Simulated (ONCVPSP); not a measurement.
**Pseudopotential generation for zinc: ONCV, PBE**

Task: generate the file, and judge it by its errors in other configurations, its logarithmic derivatives, its ghosts and its cutoff.

Method: ONCVPSP 4.0.1.1 (patched build), PBE, scalar-relativistic.

**1. Starting point**

The settings as typed:

| Item | Value |
| --- | --- |
| element | zinc (Zn, Z = 30) |
| type | optimised norm-conserving Vanderbilt (ONCV) |
| frozen core | [Ne] |
| valence charge | 20 |
| reference configuration | 3s2 3p6 3d10 4s1.75 4p0.25 |
| partial waves | 3s+4s: rc 1.15 bohr, ncon 4, nbas 9, qcut 9.9 1/bohr, 2 projectors; 3p+4p: rc 1.05 bohr, ncon 3, nbas 7, qcut 10.2 1/bohr, 2 projectors; 3d: rc 0.75 bohr, ncon 4, nbas 8, qcut 11.6 1/bohr, local |
| local potential | the d channel |
| core correction | polynomial model core, fcfact 0.2 |

An earlier all-electron run gives the scale for the radii.

All-electron outer shells of the reference configuration (PBE, scalar-relativistic, ld1.x):

```json
{"shell": "2s", "level (eV)": "-1158.92", "outermost node (bohr)": "0.07", "outermost maximum (bohr)": "0.19"}
{"shell": "2p", "level (eV)": "-1004.62", "outermost node (bohr)": "–", "outermost maximum (bohr)": "0.15"}
{"shell": "3s", "level (eV)": "-129.85", "outermost node (bohr)": "0.28", "outermost maximum (bohr)": "0.59"}
{"shell": "3p", "level (eV)": "-84.02", "outermost node (bohr)": "0.25", "outermost maximum (bohr)": "0.59"}
{"shell": "3d", "level (eV)": "-10.75", "outermost node (bohr)": "–", "outermost maximum (bohr)": "0.57"}
{"shell": "4s", "level (eV)": "-6.38", "outermost node (bohr)": "0.85", "outermost maximum (bohr)": "2.09"}
{"shell": "4p", "level (eV)": "-1.41", "outermost node (bohr)": "0.92", "outermost maximum (bohr)": "3.04"}
```

**2. The generation run**

Zn.dat reads:

```
# ATOM AND REFERENCE CONFIGURATION
# atsym  z   nc   nv     iexc    psfile
  Zn 30.00    3    5        4      upf
#
#   n    l    f
    1    0    2.00
    2    0    2.00
    2    1    6.00
    3    0    2.00
    3    1    6.00
    3    2   10.00
    4    0    1.75
    4    1    0.25
#
# PSEUDOPOTENTIAL AND OPTIMIZATION
# lmax
    2
#
#   l,   rc,      ep,       ncon, nbas, qcut
    0    1.15    0.00    4    9    9.90
    1    1.05    0.00    3    7   10.20
    2    0.75    0.00    4    8   11.60
#
# LOCAL POTENTIAL
# lloc, lpopt,  rc(5),   dvloc0
    2    5    0.75    0.00
#
# VANDERBILT-KLEINMAN-BYLANDER PROJECTORs
# l, nproj, debl
    0    2    2.60
    1    2    1.30
    2    0    3.20
#
# MODEL CORE CHARGE
# icmod, fcfact, rcfact
    1    0.20    0.00
#
# LOG DERIVATIVE ANALYSIS
# epsh1, epsh2, depsh
   -6.00    5.00    0.04
#
# OUTPUT GRID
# rlmax, drl
    6.00    0.01
#
# TEST CONFIGURATIONS
# ncnf
    4
# nvcnf
#   n    l    f
    5
    3    0    2.00
    3    1    6.00
    3    2   10.00
    4    0    2.00
    4    1    0.00
#
    5
    3    0    2.00
    3    1    6.00
    3    2   10.00
    4    0    1.00
    4    1    0.00
#
    5
    3    0    2.00
    3    1    6.00
    3    2   10.00
    4    0    0.00
    4    1    0.00
#
    5
    3    0    1.00
    3    1    6.00
    3    2   10.00
    4    0    2.00
    4    1    0.00
#
```

Launch:

```
$ oncvpsp.x < Zn.dat > Zn.out
```

The output, Zn.out (without the consistency checks and plot data):

```text
ONCVPSP  (Optimized Norm-Conservinng Vanderbilt PSeudopotential)
scalar-relativistic version 4.0.1.1, modified

#   n    l    f        energy (Ha)
    1    0    2.00    -3.5008725E+02
    2    0    2.00    -4.2589619E+01
    2    1    6.00    -3.6919135E+01
    3    0    2.00    -4.7719361E+00
    3    1    6.00    -3.0877898E+00
    3    2   10.00    -3.9504737E-01
    4    0    1.75    -2.3463848E-01
    4    1    0.25    -5.1883735E-02

Reference configufation results
  iterations    38
  all-electron total energy (Ha)   -1.79597361D+03

Begin loop to  construct optimized pseudo wave functions
and semi-local pseudopoentials for all angular momenta

Calculating optimized projector #   1

 for l=   0

    Fraction of norm inside rc  0.949214
    Optimizing pswf for qcut=   9.92 a_B^-1,  ecut=  49.17 Ha
    Residual kinetic energy error=  1.18D-05 Ha

    Energy error per electron        Cutoff
         Ha          eV             Ha
         0.01000     0.27211       16.41
         0.00100     0.02721       34.70
         0.00010     0.00272       42.43
         0.00001     0.00027       52.11

Calculating optimized projector #   2

 for l=   0

    Fraction of norm inside rc  0.037625
    Optimizing pswf for qcut=   9.92 a_B^-1,  ecut=  49.17 Ha
    Residual kinetic energy error=  8.07D-06 Ha

    Energy error per electron        Cutoff
         Ha          eV             Ha
         0.01000     0.27211       10.26
         0.00100     0.02721       29.12
         0.00010     0.00272       40.28
         0.00001     0.00027       48.43

Calculating optimized projector #   1

 for l=   1

    Fraction of norm inside rc  0.877621
    Optimizing pswf for qcut=  10.21 a_B^-1,  ecut=  52.14 Ha
    Residual kinetic energy error=  6.88D-05 Ha

    Energy error per electron        Cutoff
         Ha          eV             Ha
         0.01000     0.27211       36.36
         0.00100     0.02721       44.00
         0.00010     0.00272       50.96
         0.00001     0.00027      141.41

Calculating optimized projector #   2

 for l=   1

    Fraction of norm inside rc  0.010053
    Optimizing pswf for qcut=  10.21 a_B^-1,  ecut=  52.14 Ha
    Residual kinetic energy error=  3.11D-06 Ha

    Energy error per electron        Cutoff
         Ha          eV             Ha
         0.01000     0.27211       20.70
         0.00100     0.02721       32.25
         0.00010     0.00272       41.22
         0.00001     0.00027       48.73

Calculating optimized projector #   1

 for l=   2

    Fraction of norm inside rc  0.479232
    Optimizing pswf for qcut=  11.61 a_B^-1,  ecut=  67.39 Ha
    Residual kinetic energy error=  1.25D-01 Ha

    Energy error per electron        Cutoff
         Ha          eV             Ha
         0.01000     0.27211      341.87
         0.00100     0.02721      420.99
         0.00010     0.00272      552.29

Construct Vanderbilt / Kleinmman-Bylander projectors

B matrix Hermiticity error, ll=   0
   1   2    5.6237E-04

  Orthonormal projector coefficients  2.9577E+01  1.9929E+01

B matrix Hermiticity error, ll=   1
   1   2    2.0287E-04

  Orthonormal projector coefficients  1.7390E+01 -1.3410E+01

Model core correction analysis
  based on d2Exc/dn_idn_j

d2excae - all-electron derivatives

   -4.392883D-02   -4.059920D-02   -2.912816D-02   -1.288561D-03
   -4.620037D-04
   -4.067018D-02   -3.887186D-02   -2.822107D-02   -1.162956D-03
   -4.316250D-04
   -2.944630D-02   -2.850692D-02   -2.397833D-02   -8.445929D-04
   -2.950037D-04
   -1.532159D-03   -1.450496D-03   -1.152403D-03   -7.883457D-05
   -1.997766D-05
   -5.062260D-04   -4.848574D-04   -3.555253D-04   -2.354108D-05
   -7.696819D-06

d2excps - pseudofunction derivatives with no core correction

   -5.330227D-02   -4.118102D-02   -3.142016D-02   -2.003930D-03
   -5.235827D-04
   -4.125303D-02   -3.946498D-02   -3.121523D-02   -1.181128D-03
   -4.450702D-04
   -3.173885D-02   -3.150100D-02   -2.610260D-02   -9.127916D-04
   -3.481931D-04
   -2.247537D-03   -1.468585D-03   -1.220659D-03   -1.235041D-04
   -2.237467D-05
   -5.678150D-04   -4.982825D-04   -4.087218D-04   -2.593816D-05
   -8.085489D-06

rms 2nd derivative error    2.217129E-03

Polynomial model core charge

d2excps - pseudofunction derivatives with core correction

   -3.914261D-02   -3.762710D-02   -3.005763D-02   -1.135639D-03
   -4.382510D-04
   -3.769782D-02   -3.796824D-02   -3.045623D-02   -9.635496D-04
   -4.082886D-04
   -3.037548D-02   -3.074198D-02   -2.564720D-02   -8.282585D-04
   -3.289372D-04
   -1.379144D-03   -1.250993D-03   -1.136117D-03   -7.046932D-05
   -1.723589D-05
   -4.824500D-04   -4.614985D-04   -3.894642D-04   -2.079929D-05
   -7.213989D-06

rms 2nd derivative error    1.497038E-03

Pseudoatom total energy -226.350314

Diagnostic tests using Vanderbilt-Kleinman-Bylander pseudopotentials
  1 or more projectors used as specified by nproj input data

   l    rcore       rmatch      e in        delta e   norm test  slope test

   0   1.1531527   1.1881649  -4.7719361   0.0000119   1.0002460   1.0002273
   0   1.1531527   1.1881649  -0.2346385   0.0000079   1.0000567   1.0000452

   1   1.0541857   1.0861931  -3.0877898  -0.0000819   1.0002360   1.0002379
   1   1.0541857   1.0861931  -0.0518837   0.0000042   1.0001129   1.0000994

   2   0.7541022   0.7769984  -0.3950474   0.0000275   1.0000114   0.9999909

 Testing for bound ghosts
   n   l    E NL Schr. Eq   E Basis Diag.   E Cutoff

   1   0       -4.771924       -4.744430    263.60
   2   0       -0.234631       -0.037218    263.60

   2   1       -3.087872       -3.049305    200.94
   3   1       -0.051879        0.476068    200.94

 Testing for highly-localized positive-energy ghosts
       l    <radius>/rc     E Basis Diag.   E Cutoff

Test configuration 0

   n   l     f        eae           eps        diff
   1   0  2.0000 -350.08725394
   2   0  2.0000  -42.58961874
   2   1  6.0000  -36.91913499
   3   0  2.0000   -4.77193605   -4.77192414    1.19D-05
   3   1  6.0000   -3.08778977   -3.08787164   -8.19D-05
   3   2 10.0000   -0.39504737   -0.39501982    2.75D-05
   4   0  1.7500   -0.23463848   -0.23463058    7.90D-06
   4   1  0.2500   -0.05188374   -0.05187949    4.25D-06

    Total energies and differences
      AE_ref= -1.79597361D+03  AE_tst= -1.79597361D+03  dif=  0.00D+00
      PS_ref= -2.26350314D+02  PS_tst= -2.26350314D+02  dif=  1.42D-12
      PSP excitation error= -1.42D-12

Test configuration 1

   n   l     f        eae           eps        diff
   1   0  2.0000 -350.06445616
   2   0  2.0000  -42.56792348
   2   1  6.0000  -36.89736575
   3   0  2.0000   -4.74920109   -4.74919307    8.01D-06
   3   1  6.0000   -3.06498485   -3.06508664   -1.02D-04
   3   2 10.0000   -0.37265387   -0.37262016    3.37D-05
   4   0  2.0000   -0.21971926   -0.21971349    5.77D-06

    Total energies and differences
      AE_ref= -1.79597361D+03  AE_tst= -1.79601874D+03  dif= -4.51D-02
      PS_ref= -2.26350314D+02  PS_tst= -2.26395456D+02  dif= -4.51D-02
      PSP excitation error=  4.21D-06

Test configuration 2

   n   l     f        eae           eps        diff
   1   0  2.0000 -350.42135238
   2   0  2.0000  -42.91734076
   2   1  6.0000  -37.24740084
   3   0  2.0000   -5.10449800   -5.10425189    2.46D-04
   3   1  6.0000   -3.42081080   -3.42071223    9.86D-05
   3   2 10.0000   -0.72618666   -0.72617698    9.67D-06
   4   0  1.0000   -0.51441851   -0.51438266    3.58D-05

    Total energies and differences
      AE_ref= -1.79597361D+03  AE_tst= -1.79565534D+03  dif=  3.18D-01
      PS_ref= -2.26350314D+02  PS_tst= -2.26032035D+02  dif=  3.18D-01
      PSP excitation error= -1.57D-05

Test configuration 3

psatom: WARNING lschvkbb convergence error n,l,iter=   3   1   4
ea(ii),et,emin,emax -5.659419E-02 -6.225361E-02 -6.225361E-02 -6.225361E-02
run_config: WARNING for fully non-local PS atom, stg. 1
 WARNING no output for configuration 4

Test configuration 4

   n   l     f        eae           eps        diff
   1   0  2.0000 -350.91114050
   2   0  2.0000  -43.29923897
   2   1  6.0000  -37.63825211
   3   0  1.0000   -5.42401564   -5.43902981   -1.50D-02
   3   1  6.0000   -3.73284231   -3.73615957   -3.32D-03
   3   2 10.0000   -1.00294370   -1.00712727   -4.18D-03
   4   0  2.0000   -0.58735293   -0.58744959   -9.67D-05

    Total energies and differences
      AE_ref= -1.79597361D+03  AE_tst= -1.79094559D+03  dif=  5.03D+00
      PS_ref= -2.26350314D+02  PS_tst= -2.21314150D+02  dif=  5.04D+00
      PSP excitation error= -8.15D-03
```

Run time: 5.1 s. Hardware: 1 thread of Neoverse-N1, shared host.

Partial waves on a coarse radial grid (AE all-electron, PS pseudo):

```
r (bohr)    3p AE   3p PS
   0.057  -0.4164  0.0316
   0.115  -0.6726  0.1243
   0.172  -0.5200  0.2649
   0.230  -0.1439  0.4425
   0.288   0.2806  0.6358
   0.345   0.6488  0.8219
   0.402   0.9310  0.9873
   0.460   1.1247  1.1212
   0.518   1.2336  1.2119
   0.575   1.2747  1.2567
   0.632   1.2670  1.2603
   0.690   1.2240  1.2278
   0.747   1.1594  1.1688
   0.805   1.0801  1.0899
   0.862   0.9957  1.0027
   0.920   0.9080  0.9112
   0.977   0.8232  0.8238
   1.035   0.7405  0.7404
   1.092   0.6642  0.6641
   1.150   0.5922  0.5920
   1.208   0.5262  0.5260
   1.265   0.4672  0.4671
   1.322   0.4138  0.4137
   1.380   0.3650  0.3649
   1.438   0.3214  0.3213
   1.495   0.2832  0.2831
```

Densities times 4π (e/bohr³); a dash where the program caps the true core:

```
r (bohr)  pseudo valence  true core  model core
   0.057           23.45          –       543.7
   0.172            41.2          –       428.4
   0.288           79.82      210.3       168.4
   0.402           104.5      27.01       27.01
   0.518           94.45      3.038       3.038
   0.632           59.59     0.3436      0.3436
   0.747           36.19    0.03791     0.03791
   0.862           21.43   0.004206    0.004206
   0.977           12.51  0.0004708   0.0004708
   1.092           7.425  5.363e-05   5.363e-05
   1.208           4.524   6.01e-06    6.01e-06
   1.322           2.892   7.16e-07    7.16e-07
   1.438           1.915      1e-07       1e-07
```

**3. The configuration tests of the same run**

1 test gave no usable energy difference (3s2 3p6 3d10 4s0 4p0).

Excitation and ionisation energies from 3s2 3p6 3d10 4s1.75 4p0.25, with the error of the potential.

```csv
valence configuration,charge,ΔE all-electron (eV),error AE − PS (meV)
3s2 3p6 3d10 4s2 4p0,0,-1.228,+0.1
3s2 3p6 3d10 4s1 4p0,+1,8.660,-0.4
3s1 3p6 3d10 4s2 4p0,+1,136.819,-222
```

**4. Logarithmic derivatives**

Taken from the files of the generation run. The phase is arctan(r·R′/R) of the radial function R, unwrapped, with energies in Ha. A pole is an energy at which the radial function vanishes at the test radius. The pseudo phase is shifted by a multiple of π to meet the all-electron one at the reference energy. Levels narrower than the energy grid can be missing from the poles. The last column is the largest difference on the grid between −0.5 and +0.5 Ha.

| channel | radius (bohr) | reference (Ha) | poles AE | poles PS | window around the reference with phases within 0.05 rad (Ha) | largest difference near zero (rad) |
| --- | --- | --- | --- | --- | --- | --- |
| s | 1.17 | -0.23 | -4.03 | -4.03 | the whole range | 0.000 |
| p | 1.07 | -0.05 | -1.63 | -1.63 | the whole range | 0.000 |
| d | 0.76 | -0.40 | 4.85 | none | above -3.4 | 0.003 |

Phases (rad) along the scan:

```
E (Ha)    d AE    d PS    s AE    s PS
 -5.96   0.811   0.856   0.382   0.382
 -5.40   0.727   0.775  -0.662  -0.662
 -4.84   0.619   0.671  -1.281  -1.281
 -4.28   0.482   0.536  -1.510  -1.510
 -3.72   0.308   0.361  -1.627  -1.627
 -3.16   0.093   0.140  -1.705  -1.705
 -2.60  -0.153  -0.119  -1.766  -1.766
 -2.04  -0.407  -0.387  -1.821  -1.821
 -1.48  -0.639  -0.631  -1.878  -1.878
 -0.92  -0.833  -0.832  -1.941  -1.941
 -0.36  -0.989  -0.989  -2.017  -2.017
  0.20  -1.111  -1.110  -2.115  -2.115
  0.76  -1.208  -1.204  -2.250  -2.250
  1.32  -1.286  -1.278  -2.446  -2.446
  1.88  -1.351  -1.338  -2.734  -2.734
  2.44  -1.405  -1.388  -3.122  -3.123
  3.00  -1.451  -1.429  -3.530  -3.532
  3.56  -1.492  -1.465  -3.852  -3.856
  4.12  -1.528  -1.496  -4.073  -4.076
  4.68  -1.561  -1.523  -4.221  -4.224
```

**5. Convergence and ghost test**

From the same output: the cutoffs (Ha) at which the residual kinetic energy of the hardest occupied pseudo-wave falls to 1 and 0.1 mHa per electron are 421 Ha and 552 Ha.

The program's own ghost test: no bound ghost flagged; no localised positive-energy state flagged.

Cutoff (Ha) at which the first wave of each channel reaches a given error (Ha per electron):

```
  error     s     p      d
1.0e-02  16.4  36.4  341.9
3.2e-03  29.3  40.4  391.4
1.0e-03  34.7  44.0  421.0
3.2e-04  38.9  47.5  448.8
1.0e-04  42.4  51.0  552.3
3.2e-05  45.5  69.3  683.4
```

**6. Outcome**

| quantity | value |
| --- | --- |
| cutoffs for 1 and 0.1 mHa per electron, occupied waves | 421 Ha and 552 Ha |
| bound ghosts | none found |
| GHOST(+) flags | none at low energy |
| largest test error (AE − PS) | -222 meV, for 3s1 3p6 3d10 4s2 4p0 (1 test unsolved) |
| largest phase difference near zero energy, channels read | 0.003 rad |
| rms error of d²Exc/dn², without and with the model core | 2.22 and 1.50 mHa |

**Reading.** By total energies transferability is fair for so large an energy: the largest error is 222 meV on 136.8 eV, for 3s1 3p6 3d10 4s2 4p0. That test lies far up in energy; among those under 40 eV, nearer to bonding, the largest error is 0.4 meV. Of the tests 1 gave no usable energy difference, which is a warning in itself. By its cutoff, 421 Ha for the looser tolerance, it is very hard. At the looser tolerance the 3d wave is the slowest; 3p needs 44 Ha. The program's ghost test flags no bound state. Near zero energy the phases of the channels with partial waves agree within 0.003 rad.
